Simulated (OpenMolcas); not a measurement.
**A workflow on C4H12OTc (TcOMe4)**

We compute a series of 11 runs (ROHF/ANO-RCC-MB, CASSCF(7,8)/ANO-RCC-VDZ, CASPT2(7,8)/ANO-RCC-VDZ, PC-NEVPT2(7,8)/ANO-RCC-VDZ, MC-PDFT[trevPBE](7,8)/ANO-RCC-VDZ, SC-NEVPT2(7,8)/ANO-RCC-VDZ) of C4H12OTc. 

The calculation is run with OpenMolcas 26.06.

1 further run of the same task is left out (it didn't finish).

### Step 1. The molecule

C4H12OTc: 18 atoms, total charge 0, spin state doublet. SMILES: `[CH3][Tc]([CH3])([CH3])([CH3])=[O]`. The shape comes from GFN2-xTB, which is rough for such elements, and wasn't checked as a minimum.

Some bond lengths: Tc1–O2 1.655 Å, Tc1–C3 2.171 Å, Tc1–C7 2.140 Å, Tc1–C11 2.141 Å, Tc1–C15 2.171 Å, C3–H4 1.089 Å, C3–H5 1.092 Å, C3–H6 1.088 Å, C7–H8 1.095 Å, C7–H9 1.089 Å, C7–H10 1.093 Å, C11–H12 1.093 Å, C11–H13 1.090 Å, C11–H14 1.095 Å, C15–H16 1.088 Å, C15–H17 1.088 Å. Some angles: O2–Tc1–C3 106.8°, O2–Tc1–C7 116.2°, O2–Tc1–C11 115.7°, O2–Tc1–C15 106.7°, C3–Tc1–C7 80.6°, C3–Tc1–C11 136.6°, C3–Tc1–C15 78.9°, C7–Tc1–C11 88.4°, C7–Tc1–C15 136.2°, C11–Tc1–C15 80.8°.

### Step 2. The energy at ROHF/ANO-RCC-MB (DKH2) (run 1)

File step1.input:

```
&GATEWAY
  XBAS
  Tc.ANO-RCC-MB
  O.ANO-RCC-MB
  C.ANO-RCC-MB
  H.ANO-RCC-MB
  End of Basis
  ZMAT
  Tc1
  O2 1 1.65514
  C3 1 2.170845 2 106.77348
  H4 3 1.088777 1 109.45543 2 -55.79169
  H5 3 1.092224 4 107.70106 1 120.15791
  H6 3 1.087659 4 107.20372 5 115.54664
  C7 1 2.139613 2 116.15999 3 -87.61143
  H8 7 1.095442 1 109.70754 2 -172.50331
  H9 7 1.088691 8 107.1164 1 128.29102
  H10 7 1.092954 9 106.68044 8 -115.08791
  C11 1 2.140572 2 115.70171 3 170.70675
  H12 11 1.093092 1 108.98655 2 70.26738
  H13 11 1.089507 12 106.588 10 153.35756
  H14 11 1.094755 13 107.01251 12 -115.02478
  C15 1 2.171284 2 106.69718 3 83.08778
  H16 15 1.088136 1 111.59653 2 71.55867
  H17 15 1.088005 16 107.08076 13 151.7973
  H18 15 1.091653 17 107.52434 16 -115.63825
  End of ZMAT

&SEWARD
  RELATIVISTIC = R02E00

&SCF
  UHF
  SPIN = 2
  PRORBITALS = 0

&RASSCF
  FILEORB = $Project.UnaOrb
  SPIN = 2
  NACTEL = 1 0 0
  INACTIVE = 43
  RAS2 = 1
  OUTORBITALS = Canonical
  ORBLISTING = Few
```

On the command line:

```bash
$ export MOLCAS_MEM=1860
$ pymolcas step1.input > step1.log
```

What it wrote (excerpt; [...] marks lines left out):

```text
--- Start Module: gateway ---
[...]
--- Stop Module: gateway /rc=_RC_ALL_IS_WELL_ ---
[...]
      Basis functions           64
[...]
--- Start Module: scf ---
[...]
       Convergence after  29 Iterations
[...]
::    Total SCF energy                              -4515.5246993307
[...]
      Total spin, S                                     0.6588699821
[...]
--- Stop Module: scf /rc=_RC_ALL_IS_WELL_ ---
[...]
--- Start Module: rasscf ---
[...]
      Number of active orbitals                  1
[...]
      Spin quantum number                      0.5
[...]
      Active orbitals                            1
[...]
      Number of CSFs                             1
[...]
      Number of root(s) required                 1
[...]
      Convergence after 15 iterations
[...]
      printout of CI-coefficients larger than  0.05 for root  1
      energy=   -4515.517243
      conf/sym  1     Coeff  Weight
             1  u   1.00000 1.00000
      Natural orbitals and occupation numbers for root  1
      sym 1:   1.000000
      ************************************************************************************************************************
      *                                                    Final results                                                     *
[...]
::    RASSCF root number  1 Total energy:  -4515.51724332
[...]
      Total electronic charge=   87.000000
      Total            charge=   -0.000000
[...]
      Dipole Moment (debye):
      Origin of the operator (angstrom)=    0.0444   -0.0401   -0.1279
                   X=  5.5886E-02               Y= -2.5493E-02               Z= -2.0579E+00           Total=  2.0588E+00
      Quadrupole Moment (debye*angstrom):
[...]
--- Stop Module: rasscf /rc=_RC_ALL_IS_WELL_ ---
[...]
```

Run time: 23 s. Hardware: 1 thread of Arm Neoverse V1, shared host; peak memory 0.45 GiB.

### Step 3. The vertical excitations at CASSCF(7,8)/ANO-RCC-VDZ (DKH2, RICD fitting, 5 states averaged) (run 2)

File step2.input:

```
&gateway
  xbas
  Tc.ANO-RCC-MB
  O.ANO-RCC-MB
  C.ANO-RCC-MB
  H.ANO-RCC-MB
  End of Basis
  zmat
  Tc1
  O2 1 1.65514
  C3 1 2.170845 2 106.77348
  H4 3 1.088777 1 109.45543 2 -55.79169
  H5 3 1.092224 4 107.70106 1 120.15791
  H6 3 1.087659 4 107.20372 5 115.54664
  C7 1 2.139613 2 116.15999 3 -87.61143
  H8 7 1.095442 1 109.70754 2 -172.50331
  H9 7 1.088691 8 107.1164 1 128.29102
  H10 7 1.092954 9 106.68044 8 -115.08791
  C11 1 2.140572 2 115.70171 3 170.70675
  H12 11 1.093092 1 108.98655 2 70.26738
  H13 11 1.089507 12 106.588 10 153.35756
  H14 11 1.094755 13 107.01251 12 -115.02478
  C15 1 2.171284 2 106.69718 3 83.08778
  H16 15 1.088136 1 111.59653 2 71.55867
  H17 15 1.088005 16 107.08076 13 151.7973
  H18 15 1.091653 17 107.52434 16 -115.63825
  End of ZMAT

&seward
  relativistic = R02E00

&rasscf
  fileorb = $CurrDir/step1.RasOrb
  alter = 3
  1 31 41
  1 32 42
  1 40 43
  spin = 2
  nactel = 7 0 0
  inactive = 40
  ras2 = 8
  ciroot = 5 5 1
  orblisting = Nothing
>>> COPY $Project.RunFile RUNFIL1
>>> COPY $Project.RasOrb INPORB

&gateway
  xbas
  Tc.ANO-RCC-VDZ
  O.ANO-RCC-VDZ
  C.ANO-RCC-VDZ
  H.ANO-RCC-VDZ
  End of Basis
  zmat
  Tc1
  O2 1 1.65514
  C3 1 2.170845 2 106.77348
  H4 3 1.088777 1 109.45543 2 -55.79169
  H5 3 1.092224 4 107.70106 1 120.15791
  H6 3 1.087659 4 107.20372 5 115.54664
  C7 1 2.139613 2 116.15999 3 -87.61143
  H8 7 1.095442 1 109.70754 2 -172.50331
  H9 7 1.088691 8 107.1164 1 128.29102
  H10 7 1.092954 9 106.68044 8 -115.08791
  C11 1 2.140572 2 115.70171 3 170.70675
  H12 11 1.093092 1 108.98655 2 70.26738
  H13 11 1.089507 12 106.588 10 153.35756
  H14 11 1.094755 13 107.01251 12 -115.02478
  C15 1 2.171284 2 106.69718 3 83.08778
  H16 15 1.088136 1 111.59653 2 71.55867
  H17 15 1.088005 16 107.08076 13 151.7973
  H18 15 1.091653 17 107.52434 16 -115.63825
  End of ZMAT
  ricd

&seward
  relativistic = R02E00
>>> COPY $Project.RunFile RUNFIL2

&expbas

&rasscf
  fileorb = $Project.ExpOrb
  spin = 2
  nactel = 7 0 0
  inactive = 40
  ras2 = 8
  ciroot = 5 5 1
  orblisting = Few
  orbappear = Compact
```

On the command line:

```bash
$ export MOLCAS_MEM=1860
$ pymolcas step2.input > step2.log
```

What it wrote (excerpt; [...] marks lines left out):

```text
[...]
      Basis functions           64
[...]
      Number of active orbitals                  8
[...]
      Spin quantum number                      0.5
[...]
      Active orbitals                            8
[...]
      Number of CSFs                          2352
[...]
      Number of root(s) required                 5
[...]
      Convergence after 39 iterations
[...]
      Natural orbitals and occupation numbers for root  1
      sym 1:   1.904296   1.920081   1.911974   1.001937   0.095046   0.125137   0.001559   0.039970
      Natural orbitals and occupation numbers for root  2
      sym 1:   1.882616   1.922397   1.017514   1.953901   0.082786   0.117025   0.019650   0.004112
      Natural orbitals and occupation numbers for root  3
      sym 1:   1.904765   1.893385   1.875053   0.106648   0.078589   0.135383   0.993851   0.012326
[...]
::    RASSCF root number  1 Total energy:  -4515.62577645
::    RASSCF root number  2 Total energy:  -4515.52401506
[...]
      Basis functions          105
[...]
      Convergence after 57 iterations
[...]
      Natural orbitals and occupation numbers for root  2
      sym 1:   1.905344   1.933220   1.023109   1.925607   0.035072   0.100574   0.068438   0.008637
      Natural orbitals and occupation numbers for root  3
      sym 1:   1.903820   1.927872   1.847080   0.112147   0.978709   0.143345   0.071740   0.015287
      Natural orbitals and occupation numbers for root  4
      sym 1:   1.887781   1.927409   0.633453   1.351210   0.989818   0.125387   0.071784   0.013158
      Natural orbitals and occupation numbers for root  5
      sym 1:   1.935664   1.923401   1.708258   0.322815   0.030483   0.985061   0.076631   0.017687
      ************************************************************************************************************************
      *                                                    Final results                                                     *
[...]
::    RASSCF root number  2 Total energy:  -4515.70091645
::    RASSCF root number  3 Total energy:  -4515.69226794
::    RASSCF root number  4 Total energy:  -4515.65441634
::    RASSCF root number  5 Total energy:  -4515.63795520
[...]
      Dipole Moment (debye):
      Origin of the operator (angstrom)=    0.0444   -0.0401   -0.1279
                   X=  1.4066E+00               Y=  8.0287E-01               Z= -2.2287E+00           Total=  2.7551E+00
      Quadrupole Moment (debye*angstrom):
[...]
```

Run time: 70 s. Hardware: 1 thread of Arm Neoverse V1, shared host; peak memory 0.44 GiB.

The roots found:

| excited state | energy (eV) |
| --- | --- |
| 1 | 2.496 |
| 2 | 2.732 |
| 3 | 3.762 |
| 4 | 4.209 |

Runs 3 to 10 aren't shown in full; the table further down has their settings and results.

[end of part 1 of 2]
